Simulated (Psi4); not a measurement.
# BCl2F (dichlorofluoroborane): HF/6-311+G(d,p)

What is the vertical ionisation energy of BCl2F (dichlorofluoroborane) at HF/6-311+G**? 

Program for the calculation: Psi4 1.11.

2 further runs of the same task are left out: 2 set aside as unsound or not needed.

## Step 1: Starting point

BCl2F: 4 atoms, total charge 0, spin state singlet. SMILES: `FB(Cl)Cl`. The shape is that of a PBE0-D4/def2-TZVP optimisation.

Bond lengths: F1–B2 1.310 Å, B2–Cl3 1.739 Å, B2–Cl4 1.739 Å. Angles: F1–B2–Cl3 119.3°, F1–B2–Cl4 119.3°, Cl3–B2–Cl4 121.5°.

## Step 2: Energy and gradient at HF/6-311+G(d,p)

Input file bcl2f.xyz:

```xyz
4
BCl2F
F      0.114370    -1.165320    -0.781190
B      0.007910    -0.080610    -0.054040
Cl    -1.549540     0.373780     0.571420
Cl     1.427260     0.872140     0.263810
```

Input file calc.py:

```python
import psi4

psi4.set_memory('2200 MB')
psi4.set_num_threads(1)
psi4.core.set_output_file('psi4.out', False)

with open('bcl2f.xyz') as f:
    atoms = ''.join(f.readlines()[2:])
m = psi4.geometry('0 1\n' + atoms + 'symmetry c1\nno_reorient\nno_com')

psi4.set_options({
    'puream': True,
    'e_convergence': 1e-09,
    'd_convergence': 1e-08,
    'scf_type': 'pk',
})

E = psi4.gradient("hf/6-311+G**", molecule=m)
print('gradient / Eh bohr^-1')
print(E.np.round(6))
```

Run with:

```bash
$ python calc.py
```

psi4.out:

```text
[...]
  Running in c1 symmetry.
[...]
  Nuclear repulsion =  181.669072785720488
[...]
  Multiplicity = 1
[...]
  Nalpha       = 24
  Nbeta        = 24
[...]
    Number of basis functions: 104
[...]
   @RHF iter   1: -1043.27078909814645   -4.42710e-01   3.46481e-03 DIIS/ADIIS
[...]
   @RHF iter  11: -1043.32026092159072   -3.86535e-12   4.85976e-09 DIIS
[...]
    Orbital Energies [Eh]
    ---------------------
    Doubly Occupied:
       1A   -104.861869     2A   -104.861868     3A    -26.347354
       4A    -10.590555     5A    -10.590535     6A     -8.058621
       7A     -8.058620     8A     -8.056293     9A     -8.056291
      10A     -8.055953    11A     -8.055952    12A     -7.788799
      13A     -1.666224    14A     -1.164908    15A     -1.126953
      16A     -0.824514    17A     -0.741229    18A     -0.722543
      19A     -0.668341    20A     -0.568078    21A     -0.527923
      22A     -0.515692    23A     -0.488075    24A     -0.474273
[...]
  @RHF Final Energy: -1043.32026092159072
   => Energetics <=
    Nuclear Repulsion Energy =            181.6690727857204877
    One-Electron Energy =               -1804.2357373337783883
    Two-Electron Energy =                 579.2464036264669858
    Total Energy =                      -1043.3202609215909433
[...]
 Multipole Moments:
 ------------------------------------------------------------------------------------
     Multipole            Electronic (a.u.)      Nuclear  (a.u.)        Total (a.u.)
 ------------------------------------------------------------------------------------
 L = 1.  Multiply by 2.5417464519 to convert [e a0] to [Debye]
 Dipole X            :          1.8989030           -1.9083966           -0.0094936
 Dipole Y            :        -19.3480214           19.4447338            0.0967124
 Dipole Z            :        -12.9705033           13.0353308            0.0648275
 Magnitude           :                                                    0.1168163
[...]
  -Total Gradient:
     Atom            X                  Y                   Z
    ------   -----------------  -----------------  -----------------
       1        0.000866385946    -0.008821485497    -0.005913333013
       2       -0.001056093989     0.010761261788     0.007212959031
       3        0.004374158964    -0.000253096548    -0.001091776005
       4       -0.004184450907    -0.001686679747    -0.000207850010
[...]
```

On the terminal:

```text
gradient / Eh bohr^-1
[[ 0.000866 -0.008821 -0.005913]
 [-0.001056  0.010761  0.007213]
 [ 0.004374 -0.000253 -0.001092]
 [-0.004184 -0.001687 -0.000208]]
```

It took 4.8 s on 1 thread of Intel Xeon 6975P-C (Granite Rapids), shared host; peak memory 0.41 GiB.

## Step 3: The doublet cation: the energy at UHF/6-311+G(d,p)

Input file job.inp:

```
memory 2.2 GB

molecule {
  1 2
  F      0.114370    -1.165320    -0.781190
  B      0.007910    -0.080610    -0.054040
  Cl    -1.549540     0.373780     0.571420
  Cl     1.427260     0.872140     0.263810
  symmetry c1
}

set globals {
  basis         6-311+G**
  reference     uhf
  puream        true
  e_convergence 1e-09
  d_convergence 1e-08
  scf_type      pk
  maxiter       100
}

e_tot, wfn = energy('hf', return_wfn=True)
oeprop(wfn, 'QUADRUPOLE', 'WIBERG_LOWDIN_INDICES', 'MAYER_INDICES', title='HF')
```

Run with:

```bash
$ psi4 -n 1 job.inp job.out
```

job.out:

```text
[...]
  Running in c1 symmetry.
[...]
  Nuclear repulsion =  181.669072785720459
[...]
  Multiplicity = 2
[...]
  Nalpha       = 24
  Nbeta        = 23
[...]
    Number of basis functions: 104
[...]
   @UHF iter   1: -1042.80771757646926    2.03611e-02   3.67213e-03 ADIIS/DIIS
[...]
   @UHF iter  15: -1042.88289208625179   -2.04636e-12   6.83786e-09 DIIS
[...]
   @S^2 Observed:                7.841137552E-01
[...]
    Orbital Energies [Eh]
    ---------------------
    Alpha Occupied:
       1A   -105.179929     2A   -105.179927     3A    -26.561052
       4A    -10.904446     5A    -10.904425     6A     -8.382737
       7A     -8.382734     8A     -8.368530     9A     -8.368527
      10A     -8.366632    11A     -8.366629    12A     -8.037919
      13A     -1.875740    14A     -1.468367    15A     -1.434339
      16A     -1.040231    17A     -0.964661    18A     -0.948669
      19A     -0.930081    20A     -0.833651    21A     -0.822681
      22A     -0.801316    23A     -0.800391    24A     -0.771527
    Alpha Virtual:
      25A     -0.127788    26A     -0.107541    27A     -0.064571
[...]
  @UHF Final Energy: -1042.88289208625179
   => Energetics <=
    Nuclear Repulsion Energy =            181.6690727857204593
    One-Electron Energy =               -1790.9978876724849215
    Two-Electron Energy =                 566.4459228005127898
    Total Energy =                      -1042.8828920862517862
  UHF NO Occupations:
  HONO-2 :   22  A 1.9988460
  HONO-1 :   23  A 1.9854544
[...]
 Multipole Moments:
 ------------------------------------------------------------------------------------
     Multipole            Electronic (a.u.)      Nuclear  (a.u.)        Total (a.u.)
 ------------------------------------------------------------------------------------
 L = 1.  Multiply by 2.5417464519 to convert [e a0] to [Debye]
 Dipole X            :          0.0191896           -0.0786930           -0.0595034
 Dipole Y            :         -0.1953592            0.8018151            0.6064560
 Dipole Z            :         -0.1309744            0.5375133            0.4065389
 Magnitude           :                                                    0.7325322
 L = 2.  Multiply by 1.3450342976 to convert [e a0^2] to [Debye ang]
 Quadrupole XX       :       -285.1060057          269.7771525          -15.3288531
 Quadrupole XY       :        -35.4660127           36.8832108            1.4171981
[...]
```

Wall time 3.6 s (1 thread of Intel Xeon 6975P-C (Granite Rapids), shared host); peak memory 0.41 GiB.

## Step 4: Results

Level: HF/6-311+G**.

```
                                          quantity           value
                       singlet BCl2F: total energy  -1043.32026 Eh
                      singlet BCl2F: dipole moment          0.30 D
                        singlet BCl2F: HOMO energy       -12.91 eV
                        singlet BCl2F: LUMO energy         1.26 eV
                      singlet BCl2F: HOMO–LUMO gap        14.17 eV
           singlet BCl2F: largest force on an atom      0.668 eV/Å
                      doublet cation: total energy  -1042.88289 Eh
doublet cation: HOMO energy (highest over α and β)       -18.00 eV
 doublet cation: LUMO energy (lowest over α and β)       -10.91 eV
                              doublet cation: ⟨S²⟩           0.784
vertical ionisation energy (to the doublet cation)       11.901 eV
```

In words: The vertical ionisation energy comes to 11.90 eV (1148 kJ/mol). The largest force (singlet BCl2F) is 0.67 eV/Å: the shape isn't a stationary point for this species at this level. The negative HOMO energy of the first species, 12.91 eV, lies 1.00 eV above that difference.
